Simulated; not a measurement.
# CmAs (zincblende): how the settings move a single-point run, part 2 of 2

Question: which choices in the input matter for CmAs (zincblende)?

Reference level DFT PBE+U, scalar-relativistic, plane waves, PAW.

## 5. Changed: scf.algorithm direct_min, accuracy low, lower_state_search left out

The input, input.yaml:

```yaml
crystal:
  lattice:
    - [0.0, 3.31174734, 3.31174734]
    - [6.62349468, 3.31174734, 3.31174734]
    - [6.62349468, 6.62349468, 0.0]
  atoms:
    - { symbol: Cm, position: [0.0, 0.0, 0.0], spin: 7.0 }
    - { symbol: As, position: [0.25, 0.25, 0.0] }
    - { symbol: Cm, position: [0.0, 0.0, 0.5], spin: -7.0 }
    - { symbol: As, position: [0.25, 0.25, 0.5] }
basis:
  ecutwfc: 420
  ecutrho_ratio: 4
kpoints:
  mp_grid: { grid: [6, 6, 3] }
hamiltonian:
  xc: pbe
  hubbard: { sites: [{ species: Cm, l: f, u_eff: 4.0 }] }
scf:
  occupations: { method: gaussian, width: 0.05 }
  algorithm: direct_min
output:
  forces: true
  stress: true
magnetization:
  spin_polarized: true
accuracy: low
```

Launch:

```sh
$ dft run input.yaml --threads 2 --pin off --max-ram 3072MiB --backend cpu --events-out ev --progress --plain --runs-dir out
```

The program printed (excerpt; [...] marks lines left out):

```text
Warning: RAYON_NUM_THREADS=2 ignored (pool sized by the plan → 2); use --threads N
Cm: projections on atomic orbitals take those of the free atom [Xe 4f14 5d10] 5f7 6s2 6p6 6d1 7s2, of charge +0.00 (hamiltonian.pseudopotentials.projection_atoms); the dataset's partial waves leave at most 1.5e-4 of an orbital's norm unspanned inside its sphere
As: projections on atomic orbitals take those of the free atom [Ar] 3d10 4s2 4p3, of charge +0.00 (hamiltonian.pseudopotentials.projection_atoms); the dataset's partial waves leave at most 1.7e-6 of an orbital's norm unspanned inside its sphere
[...]
Pseudopotentials: kind: paw
Pseudopotential: Cm, paw, valence charge 18, recommended cutoff 420 eV (normal), Cm.paw
Pseudopotential: As, paw, valence charge 15, recommended cutoff 420 eV (normal), As.paw
Functional definition: PBE
[...]
Absolute magnetization: 14.5719 μB (∫|ρ↑−ρ↓|, with the PAW one-centre terms)
Spin contamination: 7.0703 ħ² per cell (⟨S²⟩ above its minimum at these occupations)
Per-site moments (μB) at R_I (Å): [(6.840064205031939, 1.1830736475341606), (9.077266195289065e-17, 1.1830736475341606), (-6.840064205031939, 1.1830736475341606), (4.1045583055970936e-16, 1.1830736475341606)]
Free energy (F): -42103.702174 eV
[...]
E sigma→0 (E₀):  -42103.702174 eV
Fermi energy:    8.442423 eV
[...]
--- Forces (eV/Å), atoms counted from 1 ---
  atom   1  Cm     0.00000000     0.00000000     0.00000000
  atom   2  As    -0.00000000     0.00000000     0.00000000
  atom   3  Cm     0.00000000    -0.00000000     0.00000000
  atom   4  As     0.00000000     0.00000000     0.00000000
[...]
--- Stress (GPa, compression-positive) ---
        0.059168      -0.000000       0.000000
       -0.000000      -0.029002       0.000000
        0.000000       0.000000      -0.029002
  P = ⅓ Tr σ = 0.0004 GPa (0.004 kbar)
--- Band table (eV; the first three rows and the last of 40) ---
[...]
Occupation matrices written to <dir>
```

Caution: an open 5f shell can settle in several states, and this one may not be the lowest; without spin-orbit coupling the 5f moments are spin alone, and levels and order of states can change in kind.

It took 36 s on 2 threads of Arm Neoverse V1, shared host; peak memory 0.74 GiB.

The changed input (solver, accuracy level and search for lower states) leaves the energy the same to the digits printed.

## 6. Variant: lower_state_search left out

The input, input.yaml:

```yaml
crystal:
  lattice:
    - [0.0, 3.31174734, 3.31174734]
    - [6.62349468, 3.31174734, 3.31174734]
    - [6.62349468, 6.62349468, 0.0]
  atoms:
    - { symbol: Cm, position: [0.0, 0.0, 0.0], spin: 7.0 }
    - { symbol: As, position: [0.25, 0.25, 0.0] }
    - { symbol: Cm, position: [0.0, 0.0, 0.5], spin: -7.0 }
    - { symbol: As, position: [0.25, 0.25, 0.5] }
basis:
  ecutwfc: 420
  ecutrho_ratio: 4
kpoints:
  mp_grid: { grid: [6, 6, 3] }
hamiltonian:
  xc: pbe
  hubbard: { sites: [{ species: Cm, l: f, u_eff: 4.0 }] }
scf:
  occupations: { method: gaussian, width: 0.05 }
output:
  forces: true
  stress: true
magnetization:
  spin_polarized: true
```

Launch:

```sh
$ dft run input.yaml --threads 2 --pin off --max-ram 3072MiB --backend cpu --events-out ev --progress --plain --runs-dir out
```

The program printed (excerpt; [...] marks lines left out):

```text
Warning: RAYON_NUM_THREADS=2 ignored (pool sized by the plan → 2); use --threads N
Cm: projections on atomic orbitals take those of the free atom [Xe 4f14 5d10] 5f7 6s2 6p6 6d1 7s2, of charge +0.00 (hamiltonian.pseudopotentials.projection_atoms); the dataset's partial waves leave at most 1.5e-4 of an orbital's norm unspanned inside its sphere
As: projections on atomic orbitals take those of the free atom [Ar] 3d10 4s2 4p3, of charge +0.00 (hamiltonian.pseudopotentials.projection_atoms); the dataset's partial waves leave at most 1.7e-6 of an orbital's norm unspanned inside its sphere
[...]
[... 4 set-up lines as earlier in the session ...]
[...]
Crystal: 4 atoms, lattice volume = 145.289 Å³
[...]
SCF converged after 10 iterations
Magnetization: 0.0000 μB (33.0000 up, 33.0000 down)
Absolute magnetization: 14.5719 μB (∫|ρ↑−ρ↓|, with the PAW one-centre terms)
Spin contamination: 7.0703 ħ² per cell (⟨S²⟩ above its minimum at these occupations)
Per-site moments (μB) at R_I (Å): [(6.840062681475844, 1.1830736475341606), (4.184025812776835e-16, 1.1830736475341606), (-6.840062681475844, 1.1830736475341606), (-1.6292324645095748e-16, 1.1830736475341606)]
Free energy (F): -42103.702174 eV
[...]
E sigma→0 (E₀):  -42103.702174 eV
Fermi energy:    8.442459 eV
[...]
--- Forces (eV/Å), atoms counted from 1 ---
  atom   1  Cm     0.00000000     0.00000000     0.00000000
  atom   2  As    -0.00000000     0.00000000     0.00000000
  atom   3  Cm     0.00000000     0.00000000     0.00000000
  atom   4  As     0.00000000     0.00000000     0.00000000
[...]
--- Stress (GPa, compression-positive) ---
        0.059156      -0.000000       0.000000
       -0.000000      -0.029017       0.000000
        0.000000       0.000000      -0.029017
  P = ⅓ Tr σ = 0.0004 GPa (0.004 kbar)
Occupation matrices written to <dir>
```

Caution: an open 5f shell can settle in several states, and this one may not be the lowest; without spin-orbit coupling the 5f moments are spin alone, and levels and order of states can change in kind.

It took 13 s on 2 threads of Arm Neoverse V1, shared host; peak memory 0.65 GiB.

The changed input (search for lower states) leaves the energy the same to the digits printed.

## 7. Changed: mp_grid.grid [2, 2, 1], lower_state_search left out

The input, input.yaml:

```yaml
crystal:
  lattice:
    - [0.0, 3.31174734, 3.31174734]
    - [6.62349468, 3.31174734, 3.31174734]
    - [6.62349468, 6.62349468, 0.0]
  atoms:
    - { symbol: Cm, position: [0.0, 0.0, 0.0], spin: 7.0 }
    - { symbol: As, position: [0.25, 0.25, 0.0] }
    - { symbol: Cm, position: [0.0, 0.0, 0.5], spin: -7.0 }
    - { symbol: As, position: [0.25, 0.25, 0.5] }
basis:
  ecutwfc: 420
  ecutrho_ratio: 4
kpoints:
  mp_grid: { grid: [2, 2, 1] }
hamiltonian:
  xc: pbe
  hubbard: { sites: [{ species: Cm, l: f, u_eff: 4.0 }] }
scf:
  occupations: { method: gaussian, width: 0.05 }
output:
  forces: true
  stress: true
magnetization:
  spin_polarized: true
```

Launch:

```sh
$ dft run input.yaml --threads 2 --pin off --max-ram 3072MiB --backend cpu --events-out ev --progress --plain --runs-dir out
```

The program printed (excerpt; [...] marks lines left out):

```text
Warning: RAYON_NUM_THREADS=2 ignored (pool sized by the plan → 2); use --threads N
Cm: projections on atomic orbitals take those of the free atom [Xe 4f14 5d10] 5f7 6s2 6p6 6d1 7s2, of charge +0.00 (hamiltonian.pseudopotentials.projection_atoms); the dataset's partial waves leave at most 1.5e-4 of an orbital's norm unspanned inside its sphere
As: projections on atomic orbitals take those of the free atom [Ar] 3d10 4s2 4p3, of charge +0.00 (hamiltonian.pseudopotentials.projection_atoms); the dataset's partial waves leave at most 1.7e-6 of an orbital's norm unspanned inside its sphere
[...]
[... 4 set-up lines as earlier in the session ...]
[...]
Crystal: 4 atoms, lattice volume = 145.289 Å³
Basis set: ecut = 420 eV, 2839 PW (Γ), exchange–correlation on 64×120×128 points (8 copies of the dense FFT grid, shifted against one another)
[...]
WARN: an SCF from ferromagnetic starting moments (-7.00, 0.00, -7.00, 0.00 Bohr magnetons, atom by atom) was not made, by what the run has read of turns of its moments that order reads lower: the deck asks for what bars it, or types moments that do (magnetization.spin_polarized, in the [...]
SCF converged after 10 iterations
Magnetization: 0.0000 μB (33.0000 up, 33.0000 down)
Absolute magnetization: 14.5556 μB (∫|ρ↑−ρ↓|, with the PAW one-centre terms)
Spin contamination: 7.0674 ħ² per cell (⟨S²⟩ above its minimum at these occupations)
Per-site moments (μB) at R_I (Å): [(6.831668944658966, 1.1830736475341606), (4.661339030128701e-16, 1.1830736475341606), (-6.831668944658966, 1.1830736475341606), (-3.177281238169296e-16, 1.1830736475341606)]
Free energy (F): -42102.790267 eV
[...]
E sigma→0 (E₀):  -42102.790267 eV
Fermi energy:    8.555750 eV
[...]
--- Forces (eV/Å), atoms counted from 1 ---
  atom   1  Cm     0.00000000     0.00000000     0.00000000
  atom   2  As     0.00000000    -0.00000000     0.00000000
  atom   3  Cm     0.00000000     0.00000000     0.00000000
  atom   4  As    -0.00000000    -0.00000000     0.00000000
[...]
--- Stress (GPa, compression-positive) ---
        1.287937       0.000000       0.000000
        0.000000       1.147580       0.000000
        0.000000       0.000000       1.147580
  P = ⅓ Tr σ = 1.1944 GPa (11.944 kbar)
Occupation matrices written to <dir>
```

Caution: the run may have ended on a state that is not the lowest; an open 5f shell can settle in several states, and this one may not be the lowest; without spin-orbit coupling the 5f moments are spin alone, and levels and order of states can change in kind.

It took 4 s on 2 threads of Arm Neoverse V1, shared host; peak memory 0.5 GiB.

Changing the k-point mesh and search for lower states moves the energy by +228.0 meV/atom, and the pressure goes from 0.0 to 1.2 GPa and the gap on the mesh goes from 1.30 to 1.25 eV. A gap read on a mesh depends on which points the mesh holds, and a coarse mesh shifts the density too.

## 8. Comparison

What follows sums up all 2 parts.

```
                                                                   run     ending    energy change  pressure (GPa)  gap (eV)  abs. moment (μB)  force (eV/Å)  cycles     time
                                                             reference  converged                0             0.0      1.30             14.57          0.00       -  4.3 min
          1: scf.algorithm density_mixing, lower_state_search left out  converged     0.0 meV/atom             0.0      1.30             14.57          0.00      10     12 s
                       2: n_extra_bands 8, lower_state_search left out  converged     0.0 meV/atom             0.0      1.30             14.57          0.00      10     14 s
3: scf.algorithm direct_min, accuracy low, lower_state_search left out  converged     0.0 meV/atom             0.0      1.30             14.57          0.00      11     36 s
                                        4: lower_state_search left out  converged     0.0 meV/atom             0.0      1.30             14.57          0.00      10     13 s
                5: mp_grid.grid [2, 2, 1], lower_state_search left out  converged  +228.0 meV/atom             1.2      1.25             14.56          0.00      10      4 s
```

Times don't compare one to one where runs were asked for different outputs or read a saved state (see the inputs); cycles may leave out searches for a lower state.

Residual by cycle in the longest SCF loop of each run; runs are numbered as in the table. The quantity is the density residual dr2, in eV.

```
cycle  reference    run 1    run 2    run 3    run 4    run 5
    1    1.0e-10     2.53     2.54     2.48     2.53     2.82
    2    1.9e-11     1.23     1.26     1.31     1.23     1.46
    3          -    0.143    0.154    0.123    0.143    0.171
    4          -   0.0126   0.0153   0.0193   0.0126   0.0157
    5          -  0.00115  0.00178  0.00263  0.00115  0.00156
    6          -   3.6e-4   5.1e-4   2.5e-5   3.6e-4   4.4e-4
    7          -   2.3e-5   2.5e-5   2.9e-6   2.3e-5   2.4e-5
    8          -   1.9e-6   2.7e-6   1.9e-7   1.9e-6   2.2e-6
    9          -   1.7e-7   2.9e-7   1.5e-7   1.7e-7   2.5e-7
   10          -   1.9e-8   4.8e-8  3.6e-10   1.9e-8   3.3e-8
   11          -        -        -  7.1e-10        -        -
```

Of the converged runs whose energies compare with the reference's, «mp_grid.grid [2, 2, 1], lower_state_search left out» moves the energy most (+228.0 meV/atom). The gap of the reference lacks spin-orbit coupling, though the cell holds Cm.
